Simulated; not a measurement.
# TmCu: what a guessed cell relaxes into

Where does this trial cell of TmCu go when cell and atoms are let free?

Program: an electronic-structure code. Level of theory: DFT PBE, scalar-relativistic, plane waves, PAW; 4f electrons in the core of a trivalent norm-conserving potential. These are calculated values, not measurements.

**1. Starting point**

It takes space group Pm-3m (No. 221, cubic). Conventional cell: a = 3.329 Å, b = 3.329 Å, c = 3.329 Å, α = 90.00°, β = 90.00°, γ = 90.00°. Tm (site symmetry m-3m) has 8 Cu at 2.88 Å in its first shell of neighbours. Around Cu (site symmetry m-3m) lie 8 Tm at 2.88 Å.

Structure file:

```cif
data_structure
_symmetry_space_group_name_H-M 'Pm-3m'
_symmetry_Int_Tables_number 221
_cell_length_a 3.3289
_cell_length_b 3.3289
_cell_length_c 3.3289
_cell_angle_alpha 90.000
_cell_angle_beta 90.000
_cell_angle_gamma 90.000
_cell_volume 36.89
loop_
_atom_site_label
_atom_site_type_symbol
_atom_site_symmetry_multiplicity
_atom_site_Wyckoff_symbol
_atom_site_fract_x
_atom_site_fract_y
_atom_site_fract_z
_atom_site_occupancy
Tm1 Tm 1 a 0.00000 0.00000 0.00000 1
Cu1 Cu 1 b 0.50000 0.50000 0.50000 1
```

The cell is invented: random cell by space group and Wyckoff sites (Pm-3m, No. 221). The dimensions are guesses.

**2. A first look at the guess**

input.yaml reads:

```yaml
crystal:
  lattice:
    - [3.32888407, 0.0, 0.0]
    - [0.0, 3.32888407, 0.0]
    - [0.0, 0.0, 3.32888407]
  atoms:
    - { symbol: Tm, position: [0.0, 0.0, 0.0] }
    - { symbol: Cu, position: [0.5, 0.5, 0.5] }
basis:
  ecutwfc: 690
kpoints:
  mp_grid: { grid: [6, 6, 6] }
hamiltonian:
  xc: pbe
  pseudopotentials:
    kind: paw
    paw: { Tm: "pseudopotentials/pbe/nc/lanthanide_3plus/Tm.nc.paw" }
scf:
  occupations: { method: gaussian, width: 0.1 }
  lower_state_search: "off"
output:
  forces: true
  stress: true
  eigenvalues: true
```

Run with:

```sh
> dft run input.yaml --threads 1 --pin off --max-ram 2560MiB --backend cpu --events-out ev --progress --plain --runs-dir out
```

The program printed, shortened:

```text
Warning: RAYON_NUM_THREADS=1 ignored (pool sized by the plan → 1); use --threads N
Tm: read from a norm-conserving record beside PAW files; such a site has no one-centre terms, and under a hybrid no exact exchange with its core (scaled_semilocal), whatever hamiltonian.pseudopotentials.frozen_core_exchange says
[...]
Pseudopotentials: kind: paw
Pseudopotential: Tm, nc, valence charge 11, recommended cutoff 680.284656 eV (normal), <dir>
Pseudopotential: Cu, paw, valence charge 19, recommended cutoff 420 eV (normal), Cu.paw
Functional definition: PBE
[...]
Crystal: 2 atoms, lattice volume = 36.889 Å³
Basis set: ecut = 690 eV, 1503 PW (Γ), exchange–correlation on 60×60×60 points (8 copies of the dense FFT grid, shifted against one another)
Bands: 19, of which v1, the nominal top of the filled ones, is band 15 counted from 1 (14 counted from 0)
Symmetry: 48 space group operations
Space group: Pm-3m (ITA 221), of the structure as read, at distance tolerance 3.3e-5 Å
k-points: 20 of 216
[...]
SCF iter   1: F=—  HF=-7882.144490 eV  |F-HF|=—  |Δ(HF+E_count)|=         —  Δρ=7.06e-1  dr2=1.52e2  ethr=3.10e-3  ⟨swp⟩=4.5  Hψ=1509  notcnv=0
[...]
SCF iter  11: F=-7873.683597 eV  HF=-7873.683598 eV  |F-HF|=9.31e-8  |Δ(HF+E_count)|=   3.86e-9  Δρ=1.73e-5  dr2=9.88e-8  ethr=3.33e-10  ⟨swp⟩=6.2  Hψ=1675  notcnv=0
[...]
SCF converged after 11 iterations
Free energy (F): -7873.683597 eV
[...]
E sigma→0 (E₀):  -7873.682169 eV
Entropy (-TS):   -0.002858 eV (-1.429 meV/atom)
Fermi energy:    13.878442 eV
[...]
--- Forces (eV/Å), atoms counted from 1 ---
  atom   1  Tm    -0.00000000     0.00000000     0.00000000
  atom   2  Cu     0.00000000     0.00000000     0.00000000
[...]
--- Stress (GPa, compression-positive) ---
        7.160773      -0.000000       0.000000
        0.000000       7.160773       0.000000
        0.000000       0.000000       7.160773
  P = ⅓ Tr σ = 7.1608 GPa (71.608 kbar)
--- Band table (eV; the first three rows and the last of 20) ---
  k-point 0: bands = ["-98.9995", "-56.3575", "-56.3575", "-56.3575", "-38.3120", "-10.9741", "-10.9741", "-10.9741", "6.5744", "10.0469", "10.0469", "10.9536", "10.9536", "10.9536", "14.7169", "14.7169", "19.9122", "19.9122", "19.9122"]
[...]
```

Run time: 4.2 s. Hardware: 1 thread of Intel Xeon at 2.50GHz (Skylake/Cascade Lake), shared host; peak memory 0.33 GiB.

The probe gives pressure 7.2 GPa, largest force 0.00 eV/Å, gap on this mesh none (metal). A guess like this is first relaxed loosely on the coarse mesh.

**3. A loose first relaxation**

Changes to input.yaml since step 2:

```diff
@@ -24 +24,6 @@
   eigenvalues: true
+relax:
+  adjacent_minimum: "off"
+  f_tol: 0.04
+  max_steps: 70
+  cell: { stress_tol: 0.4 }
```

Run with:

```sh
> dft run input.yaml --threads 1 --pin off --max-ram 2560MiB --backend cpu --events-out ev --progress --plain --runs-dir out
```

The program printed:

```text
Warning: RAYON_NUM_THREADS=1 ignored (pool sized by the plan → 1); use --threads N
Tm: read from a norm-conserving record beside PAW files; such a site has no one-centre terms, and under a hybrid no exact exchange with its core (scaled_semilocal), whatever hamiltonian.pseudopotentials.frozen_core_exchange says
Engine: dft, x86_64-unknown-linux-gnu
[... 4 set-up lines as earlier in the session ...]
  parameter kappa = 0.804
  parameter beta = 0.06672455060314922
  exchange = pbe_x(kappa = kappa, mu = beta*pi^2/3)
  correlation = pbe_c(beta = beta)
Crystal: 2 atoms, lattice volume = 36.889 Å³
Basis set: ecut = 690 eV, 1503 PW (Γ), exchange–correlation on 60×60×60 points (8 copies of the dense FFT grid, shifted against one another)
Bands: 19, of which v1, the nominal top of the filled ones, is band 15 counted from 1 (14 counted from 0)
[... 2 set-up lines as earlier in the session ...]
k-points: 20 of 216
Non-local potential: Tm, projectors of the file, l = 0: 2, l = 1: 2, l = 2: 2, l = 3: 1
Non-local potential: Cu, projectors of the file, l = 0: 3, l = 1: 2, l = 2: 3, l = 3: 1
PAW form: soft (Blöchl's): semilocal exchange-correlation on the pseudo side does not see the compensation charge
PAW one-centre angular grid: Cu, 590 points (default); XC on 64 Gauss nodes
Initial density: superposition of atomic densities (chi_scale 0.1, normalization cell, long waves kept (reshape's long-wave potential 0.00 eV rms))
Initial wavefunctions: pseudopotential atomic-orbital guess
Functional: x = pbe(κ = 0.804, μ = 0.2195149727645171), c = pbe(β = 0.06672455060314922)
SCF iter   1: F=—  HF=-7882.144490 eV  |F-HF|=—  |Δ(HF+E_count)|=         —  Δρ=7.06e-1  dr2=1.52e2  ethr=3.10e-3  ⟨swp⟩=4.5  Hψ=1509  notcnv=0
preconditioner: auto → none  [metal: Δε(μ)=0.036 eV  Ē_g=4.026 eV  σ=0.100 eV  W_gap=0.20  n_scr=6 (ndim 8)  ℏωp=22.9 eV  f_vac=0.000  D(μ)=5.66/eV (n_scr^D=80)  sad-step TF]
SCF iter   2: F=—  HF=-7877.881040 eV  |F-HF|=—  |Δ(HF+E_count)|=    4.26e0  Δρ=4.77e-1  dr2=6.66e1  ethr=3.10e-3  ⟨swp⟩=2.3  Hψ=694  notcnv=0  defer=1
SCF iter   3: F=—  HF=-7875.432102 eV  |F-HF|=—  |Δ(HF+E_count)|=    2.45e0  Δρ=2.69e-1  dr2=2.40e1  ethr=3.10e-3  ⟨swp⟩=2.6  Hψ=834  notcnv=0  defer=1
SCF iter   4: F=—  HF=-7874.022968 eV  |F-HF|=—  |Δ(HF+E_count)|=    1.41e0  Δρ=1.04e-1  dr2=3.59e0  ethr=3.10e-3  ⟨swp⟩=2.1  Hψ=680  notcnv=0  defer=2
SCF iter   5: F=—  HF=-7873.719230 eV  |F-HF|=—  |Δ(HF+E_count)|=   3.04e-1  Δρ=2.71e-2  dr2=2.54e-1  ethr=3.10e-3  ⟨swp⟩=2.0  Hψ=614  notcnv=0  defer=5
SCF iter   6: F=—  HF=-7873.686587 eV  |F-HF|=—  |Δ(HF+E_count)|=   3.26e-2  Δρ=7.77e-3  dr2=2.02e-2  ethr=8.47e-4  ⟨swp⟩=1.9  Hψ=514  notcnv=0  defer=5
SCF iter   7: F=—  HF=-7873.684530 eV  |F-HF|=—  |Δ(HF+E_count)|=   2.06e-3  Δρ=4.21e-3  dr2=6.23e-3  ethr=6.75e-5  ⟨swp⟩=1.0  Hψ=439  notcnv=0  defer=5
SCF iter   8: F=—  HF=-7873.683632 eV  |F-HF|=—  |Δ(HF+E_count)|=   8.98e-4  Δρ=9.92e-4  dr2=3.26e-4  ethr=2.08e-5  ⟨swp⟩=1.5  Hψ=388  notcnv=0  defer=5
SCF iter   9: F=—  HF=-7873.683588 eV  |F-HF|=—  |Δ(HF+E_count)|=   4.42e-5  Δρ=1.80e-4  dr2=1.06e-5  ethr=1.09e-6  ⟨swp⟩=2.1  Hψ=458  notcnv=0  defer=5
SCF iter  10: F=—  HF=-7873.683598 eV  |F-HF|=—  |Δ(HF+E_count)|=   9.66e-6  Δρ=2.32e-5  dr2=1.81e-7  ethr=3.53e-8  ⟨swp⟩=1.9  Hψ=451  notcnv=0  defer=5
SCF iter  11: F=-7873.683597 eV  HF=-7873.683598 eV  |F-HF|=9.31e-8  |Δ(HF+E_count)|=   3.86e-9  Δρ=1.73e-5  dr2=9.88e-8  ethr=3.33e-10  ⟨swp⟩=6.2  Hψ=1675  notcnv=0
SCF 1 converged in 11 iterations: F = -7873.683597 eV  dr2 = 9.88e-8
relax step   1: F+E_penalty+E_count = -7873.68359749 eV  Δ(F+E_penalty+E_count) = +0.000e0 eV  max|allowed force component| = 4.339e-30 eV/Å  Δτ_max = 0.0000 Å  P = +7.161 GPa  Ω = 36.889 Å³  (11 SCF iters, dr2 threshold 1.00e-7 eV, accepted)
Crystal: 2 atoms, lattice volume = 42.551 Å³
Basis set: ecut = 690 eV, 1743 PW (Γ), exchange–correlation on 60×60×60 points (8 copies of the dense FFT grid, shifted against one another)
Initial density: handed on by an earlier stage of this run
Initial wavefunctions: those handed on with the density
SCF iter   1: F=—  HF=-7873.893540 eV  |F-HF|=—  |Δ(HF+E_count)|=         —  Δρ=5.76e-2  dr2=1.22e0  ethr=3.10e-3  ⟨swp⟩=4.5  Hψ=1572  notcnv=0
preconditioner: auto → Resta (q_TF=auto, 2.574 Å⁻¹)  ε∞=5.1  [insulator: Δε(μ)=0.409 eV  Ē_g=12.531 eV  σ=0.100 eV  W_gap=0.75  n_scr=18 (ndim 8)  ℏωp=25.5 eV  f_vac=0.000  D(μ)=0.51/eV (n_scr^D=0)  ε∞_Penn≈5.1]
SCF iter   2: F=—  HF=-7873.941634 eV  |F-HF|=—  |Δ(HF+E_count)|=   4.81e-2  Δρ=7.66e-2  dr2=1.43e0  ethr=3.10e-3  ⟨swp⟩=2.2  Hψ=755  notcnv=0  defer=5
SCF iter   3: F=—  HF=-7873.693467 eV  |F-HF|=—  |Δ(HF+E_count)|=   2.48e-1  Δρ=1.23e-2  dr2=1.95e-2  ethr=3.10e-3  ⟨swp⟩=2.0  Hψ=717  notcnv=0  defer=4
SCF iter   4: F=—  HF=-7873.704245 eV  |F-HF|=—  |Δ(HF+E_count)|=   1.08e-2  Δρ=2.68e-2  dr2=2.31e-1  ethr=6.51e-5  ⟨swp⟩=2.0  Hψ=792  notcnv=0  defer=4
SCF iter   5: F=—  HF=-7873.690415 eV  |F-HF|=—  |Δ(HF+E_count)|=   1.38e-2  Δρ=1.49e-2  dr2=8.17e-2  ethr=6.51e-5  ⟨swp⟩=2.1  Hψ=849  notcnv=0  defer=5
SCF iter   6: F=—  HF=-7873.678627 eV  |F-HF|=—  |Δ(HF+E_count)|=   1.18e-2  Δρ=4.15e-3  dr2=6.74e-3  ethr=6.51e-5  ⟨swp⟩=2.0  Hψ=548  notcnv=0  defer=5
SCF iter   7: F=—  HF=-7873.677676 eV  |F-HF|=—  |Δ(HF+E_count)|=   9.51e-4  Δρ=1.12e-3  dr2=4.81e-4  ethr=2.25e-5  ⟨swp⟩=1.4  Hψ=391  notcnv=0  defer=5
SCF iter   8: F=—  HF=-7873.677623 eV  |F-HF|=—  |Δ(HF+E_count)|=   5.33e-5  Δρ=1.61e-4  dr2=8.83e-6  ethr=1.60e-6  ⟨swp⟩=1.9  Hψ=420  notcnv=0  defer=5
SCF iter   9: F=—  HF=-7873.677651 eV  |F-HF|=—  |Δ(HF+E_count)|=   2.88e-5  Δρ=7.83e-6  dr2=2.67e-8  ethr=6.67e-10  ⟨swp⟩=5.0  Hψ=1698  notcnv=0
SCF iter  10: F=-7873.677651 eV  HF=-7873.677651 eV  |F-HF|=8.73e-10  |Δ(HF+E_count)|=   4.75e-9  Δρ=1.38e-6  dr2=1.15e-9  ethr=8.90e-11  ⟨swp⟩=2.1  Hψ=1252  notcnv=0
SCF 2 converged in 10 iterations: F = -7873.677651 eV  dr2 = 1.15e-9
relax step   2: F+E_penalty+E_count = -7873.67765145 eV  Δ(F+E_penalty+E_count) = +5.946e-3 eV  max|allowed force component| = 6.442e-30 eV/Å  Δτ_max = 0.0000 Å  P = -5.562 GPa  Ω = 42.551 Å³  energy of the carried Pulay correction = -9.041e-3 eV  (10 SCF iters, dr2 threshold 2.00e-7 eV, accepted)
Crystal: 2 atoms, lattice volume = 39.876 Å³
Basis set: ecut = 690 eV, 1647 PW (Γ), exchange–correlation on 60×60×60 points (8 copies of the dense FFT grid, shifted against one another)
iter 1 solved again at ethr=1.04e-3 eV; its pass at ethr=3.10e-3 eV (dr2=3.12e-1 eV) is discarded
SCF iter   1: F=—  HF=-7873.777677 eV  |F-HF|=—  |Δ(HF+E_count)|=         —  Δρ=3.06e-2  dr2=3.12e-1  ethr=1.04e-3  ⟨swp⟩=1.0  Hψ=2068  notcnv=0
preconditioner: auto → Resta (q_TF=auto, 2.602 Å⁻¹)  ε∞=5.7  [insulator: Δε(μ)=0.466 eV  Ē_g=12.083 eV  σ=0.100 eV  W_gap=0.89  n_scr=18 (ndim 8)  ℏωp=26.3 eV  f_vac=0.000  D(μ)=0.72/eV (n_scr^D=0)  ε∞_Penn≈5.7]
SCF iter   2: F=—  HF=-7873.740790 eV  |F-HF|=—  |Δ(HF+E_count)|=   3.69e-2  Δρ=5.47e-3  dr2=1.79e-2  ethr=1.04e-3  ⟨swp⟩=2.2  Hψ=533  notcnv=0
SCF iter   3: F=—  HF=-7873.736027 eV  |F-HF|=—  |Δ(HF+E_count)|=   4.76e-3  Δρ=3.20e-3  dr2=5.28e-3  ethr=5.95e-5  ⟨swp⟩=2.2  Hψ=662  notcnv=0
SCF iter   4: F=—  HF=-7873.735333 eV  |F-HF|=—  |Δ(HF+E_count)|=   6.94e-4  Δρ=5.33e-4  dr2=9.22e-5  ethr=1.76e-5  ⟨swp⟩=2.1  Hψ=467  notcnv=0  defer=3
SCF iter   5: F=—  HF=-7873.735436 eV  |F-HF|=—  |Δ(HF+E_count)|=   1.03e-4  Δρ=1.48e-4  dr2=6.23e-6  ethr=3.07e-7  ⟨swp⟩=2.0  Hψ=671  notcnv=0  defer=3
SCF iter   6: F=—  HF=-7873.735438 eV  |F-HF|=—  |Δ(HF+E_count)|=   1.38e-6  Δρ=1.70e-5  dr2=9.07e-8  ethr=6.67e-10  ⟨swp⟩=4.2  Hψ=1541  notcnv=0
SCF iter   7: F=-7873.735438 eV  HF=-7873.735438 eV  |F-HF|=1.22e-10  |Δ(HF+E_count)|=   4.38e-8  Δρ=2.35e-6  dr2=1.93e-9  ethr=3.02e-10  ⟨swp⟩=4.1  Hψ=1182  notcnv=0
SCF 3 converged in 7 iterations: F = -7873.735438 eV  dr2 = 1.93e-9
relax step   3: F+E_penalty+E_count = -7873.73543760 eV  Δ(F+E_penalty+E_count) = -5.779e-2 eV  max|allowed force component| = 3.366e-29 eV/Å  Δτ_max = 0.0000 Å  P = -0.605 GPa  Ω = 39.876 Å³  energy of the carried Pulay correction = -4.934e-3 eV  (7 SCF iters, dr2 threshold 2.00e-7 eV, accepted)
Crystal: 2 atoms, lattice volume = 39.572 Å³
iter 1 solved again at ethr=1.42e-5 eV; its pass at ethr=3.10e-3 eV (dr2=4.27e-3 eV) is discarded
SCF iter   1: F=—  HF=-7873.737027 eV  |F-HF|=—  |Δ(HF+E_count)|=         —  Δρ=3.48e-3  dr2=4.04e-3  ethr=1.42e-5  ⟨swp⟩=1.0  Hψ=1675  notcnv=0
preconditioner: auto → none  [insulator: Δε(μ)=0.438 eV  Ē_g=12.258 eV  σ=0.100 eV  W_gap=0.80  n_scr=6 (ndim 8)  ℏωp=26.4 eV  f_vac=0.000  D(μ)=0.62/eV (n_scr^D=0)  ε∞_Penn≈5.6]
SCF iter   2: F=—  HF=-7873.736458 eV  |F-HF|=—  |Δ(HF+E_count)|=   5.69e-4  Δρ=2.77e-4  dr2=1.80e-5  ethr=1.35e-5  ⟨swp⟩=2.0  Hψ=468  notcnv=0
SCF iter   3: F=—  HF=-7873.736440 eV  |F-HF|=—  |Δ(HF+E_count)|=   1.82e-5  Δρ=1.79e-4  dr2=1.18e-5  ethr=6.01e-8  ⟨swp⟩=2.0  Hψ=680  notcnv=0
iter 4 did not close the SCF: its close was put off for the readings that it lacked (scf_convergence_deferred on its scf_iter line)
SCF iter   4: F=-7873.736439 eV  HF=-7873.736438 eV  |F-HF|=1.71e-7  |Δ(HF+E_count)|=   1.69e-6  Δρ=3.31e-5  dr2=1.46e-7  ethr=3.93e-8  ⟨swp⟩=2.2  Hψ=497  notcnv=0
iter 5 did not close the SCF: its close was put off for the readings that it lacked (scf_convergence_deferred on its scf_iter line)
SCF iter   5: F=-7873.736439 eV  HF=-7873.736439 eV  |F-HF|=2.86e-8  |Δ(HF+E_count)|=   2.22e-7  Δρ=1.11e-5  dr2=1.27e-8  ethr=4.86e-10  ⟨swp⟩=2.0  Hψ=559  notcnv=0
SCF iter   6: F=-7873.736439 eV  HF=-7873.736439 eV  |F-HF|=2.65e-10  |Δ(HF+E_count)|=   3.49e-8  Δρ=1.10e-6  dr2=3.34e-10  ethr=4.23e-11  ⟨swp⟩=1.9  Hψ=1250  notcnv=0
SCF 4 converged in 6 iterations: F = -7873.736439 eV  dr2 = 3.34e-10
relax step   4: F+E_penalty+E_count = -7873.73643861 eV  Δ(F+E_penalty+E_count) = -1.001e-3 eV  max|allowed force component| = 7.231e-30 eV/Å  Δτ_max = 0.0000 Å  P = +0.064 GPa  Ω = 39.572 Å³  energy of the carried Pulay correction = -4.450e-3 eV  (6 SCF iters, dr2 threshold 2.00e-7 eV, accepted)
Initial wavefunctions: pseudopotential atomic-orbital guess (no wavefunctions were taken with the density)
iter 1 solved again at ethr=1.83e-8 eV; its pass at ethr=3.10e-3 eV (dr2=5.50e-6 eV) is discarded
SCF iter   1: F=—  HF=-7873.742442 eV  |F-HF|=—  |Δ(HF+E_count)|=         —  Δρ=4.33e-4  dr2=3.31e-6  ethr=1.83e-8  ⟨swp⟩=3.5  Hψ=2637  notcnv=0
preconditioner: auto → none  [insulator: Δε(μ)=0.435 eV  Ē_g=12.280 eV  σ=0.100 eV  W_gap=0.79  n_scr=6 (ndim 8)  ℏωp=26.4 eV  f_vac=0.000  D(μ)=0.61/eV (n_scr^D=0)  ε∞_Penn≈5.6]
SCF iter   2: F=—  HF=-7873.742585 eV  |F-HF|=—  |Δ(HF+E_count)|=   1.43e-4  Δρ=2.17e-4  dr2=8.34e-7  ethr=1.10e-8  ⟨swp⟩=1.0  Hψ=380  notcnv=0
SCF iter   3: F=—  HF=-7873.742633 eV  |F-HF|=—  |Δ(HF+E_count)|=   4.79e-5  Δρ=6.87e-6  dr2=8.95e-9  ethr=2.78e-9  ⟨swp⟩=2.0  Hψ=569  notcnv=0
iter 4 did not close the SCF: its close was put off for the readings that it lacked (scf_convergence_deferred on its scf_iter line)
SCF iter   4: F=-7873.742633 eV  HF=-7873.742633 eV  |F-HF|=1.45e-10  |Δ(HF+E_count)|=  7.44e-10  Δρ=1.68e-6  dr2=3.18e-10  ethr=2.98e-11  ⟨swp⟩=2.0  Hψ=512  notcnv=0
iter 5 did not close the SCF: its close was put off for the readings that it lacked (scf_convergence_deferred on its scf_iter line)
SCF iter   5: F=-7873.742633 eV  HF=-7873.742633 eV  |F-HF|=1.55e-11  |Δ(HF+E_count)|=  3.60e-10  Δρ=2.85e-7  dr2=7.40e-12  ethr=1.06e-12  ⟨swp⟩=2.0  Hψ=600  notcnv=0
SCF iter   6: F=-7873.742633 eV  HF=-7873.742633 eV  |F-HF|=1.82e-12  |Δ(HF+E_count)|=  1.82e-11  Δρ=5.48e-8  dr2=3.90e-13  ethr=1.00e-12  ⟨swp⟩=2.0  Hψ=1044  notcnv=0
SCF 5 converged in 6 iterations: F = -7873.742633 eV  dr2 = 3.90e-13
relax step   5: F+E_penalty+E_count = -7873.74263332 eV  Δ(F+E_penalty+E_count) = -6.195e-3 eV  max|allowed force component| = 5.259e-30 eV/Å  Δτ_max = 0.0000 Å  P = +0.292 GPa  Ω = 39.572 Å³  stress off target by 2.92e-1 GPa  SCF on the basis re-selected at this cell (its energy is not comparable with the rows above)  (6 SCF iters)
basis re-selected at this cell: Δ(F+E_penalty+E_count) = -6.195e-3 eV, ΔP = +0.228 GPa vs the last step (what re-selecting the basis moved, of the pressure what is left beyond the Pulay correction that the steps carried, after the strain that the cell walked since its last selection, with what the two solves' SCF thresholds leave and, on support functions, any second-order correction that the steps lacked; it is no measure of the basis error at this ecutwfc). This SCF's stress stands 2.92e-1 GPa from its target on what of the cell is left free (relax.cell.stress_tol is 4.00e-1 GPa) and its largest allowed force component is 5.26e-30 eV/Å (relax.f_tol is 4.00e-2 eV/Å): within both
SCF converged after 6 iterations
Free energy (F): -7873.742633 eV
Harris-Foulkes:  -7873.742633 eV  (|F-HF|=1.82e-12)
Internal energy: -7873.739602 eV  (E = F + TS)
E sigma→0 (E₀):  -7873.741117 eV
Entropy (-TS):   -0.003032 eV (-1.516 meV/atom)
Fermi energy:    12.774382 eV
--- Per-component energies (eV) ---
  E_band       = -557.759539
  E_kinetic    = 611.921905
  E_local      = -5614.743105  (includes V_loc(G=0)·N_el)
  E_nonlocal   = 368.899334
  E_hartree    = 2425.462863
  E_xc         = -406.889450
  E_vxc        = -326.652497  (∫ρ·V_xc dr)
  E_paw        = -1660.736680  (= ΣΔE_a)
  E_vpaw       = -448.110990  (= ΣTr[D̂ρ^β])
  E_aug_tail   = 0.000082  (compensation charges beyond the density's cutoff)
  E_ewald      = -3597.654550
  E_smearing   = -0.003032  (= −TS)
  E_closure    = 0.000000  (closes the sum)
  Σ components = -7873.742633   (vs F -7873.742633, Δ=0.00e0)
--- Forces (eV/Å), atoms counted from 1 ---
  atom   1  Tm     0.00000000     0.00000000    -0.00000000
  atom   2  Cu    -0.00000000     0.00000000     0.00000000
  max |Σ_I F_I| component: 1.05e-29 eV/Å
--- Stress (GPa, compression-positive) ---
        0.291863       0.000000      -0.000000
        0.000000       0.291863      -0.000000
       -0.000000      -0.000000       0.291863
  P = ⅓ Tr σ = 0.2919 GPa (2.919 kbar)
--- Band table (eV; the first three rows and the last of 20) ---
  k-point 0: bands = ["-99.9416", "-57.3012", "-57.3012", "-57.3012", "-39.6270", "-12.2910", "-12.2910", "-12.2910", "5.7471", "9.2218", "9.2218", "10.0151", "10.0151", "10.0151", "13.6085", "13.6085", "18.4257", "18.4257", "18.4257"]
  k-point 1: bands = ["-99.9416", "-57.3015", "-57.3012", "-57.3012", "-39.6225", "-12.3948", "-12.2824", "-12.2824", "6.2312", "9.3227", "9.3541", "9.9989", "9.9989", "10.0375", "13.4925", "13.5809", "16.7969", "16.7969", "18.1478"]
  k-point 2: bands = ["-99.9416", "-57.3021", "-57.3012", "-57.3012", "-39.6134", "-12.5957", "-12.2653", "-12.2653", "7.5349", "9.5394", "9.5648", "9.9702", "9.9702", "10.0827", "12.1824", "13.5154", "15.4576", "15.4576", "18.4167"]
  k-point 19: bands = ["-99.9415", "-57.3023", "-57.3023", "-57.3023", "-39.5744", "-12.5855", "-12.5855", "-12.5855", "9.7368", "9.7368", "9.7368", "10.3324", "10.3324", "11.2544", "11.2544", "11.2544", "14.8164", "19.4897", "19.4897"]
--- Relaxed structure (4 steps of the walk, 4 accepted, 1 SCFs on fresh bases) ---
  F+E_penalty+E_count = -7873.74263332 eV   max|allowed force component| = 5.259e-30 eV/Å   (the final SCF, on the basis selected at the relaxed cell)
  cell:  # Å, volume = 39.5720 Å³
    - [3.407709567955308, -3.3703774026776623e-34, -1.925929944387236e-34]
    - [-9.790143883968448e-34, 3.407709567955308, 6.419766481290786e-35]
    - [-1.925929944387236e-34, 6.419766481290786e-35, 3.407709567955308]
  atoms:
    - { symbol: Tm, position: [-3.736476637803438e-35, 7.231890266640355e-36, -2.410630088913073e-36] }
    - { symbol: Cu, position: [0.5, 0.5, 0.5] }
```

Run time: 22 s. Hardware: 1 thread of Intel Xeon at 2.50GHz (Skylake/Cascade Lake), shared host; peak memory 0.35 GiB.

Step by step:

| step | energy from step 1 (eV/cell) | largest force component (eV/Å) | pressure (GPa) | volume (Å³) |
| --- | --- | --- | --- | --- |
| 1 | 0.0000 | 0.0000 | 7.16 | 36.89 |
| 2 | 0.0059 | 0.0000 | -5.56 | 42.55 |
| 3 | -0.0518 | 0.0000 | -0.60 | 39.88 |
| 4 | -0.0528 | 0.0000 | 0.06 | 39.57 |
| 5 | -0.0590 | 0.0000 | 0.29 | 39.57 |

Step 1 is the start. Step 5 repeats the geometry before it on a plane-wave basis chosen anew for that cell, so its energy need not be comparable with the rows above. The walk judges its steps with a correction for the finite basis (Pulay term) that this column leaves out, so accepted steps can climb here and lower ones be refused.

|  | before | after | change |
| --- | --- | --- | --- |
| a (Å) | 3.329 | 3.408 | +2.4 % |
| b (Å) | 3.329 | 3.408 | +2.4 % |
| c (Å) | 3.329 | 3.408 | +2.4 % |
| volume (Å³/atom) | 18.44 | 19.79 | +7.3 % |
| shortest distance (Å) | 2.883 | 2.951 | +2.4 % |
| space group (0.01 Å) | Pm-3m | Pm-3m | same |

The run keeps the 48 symmetry operations of the start, so it could not have lowered the symmetry.

(Part 1 of 2 ends here.)
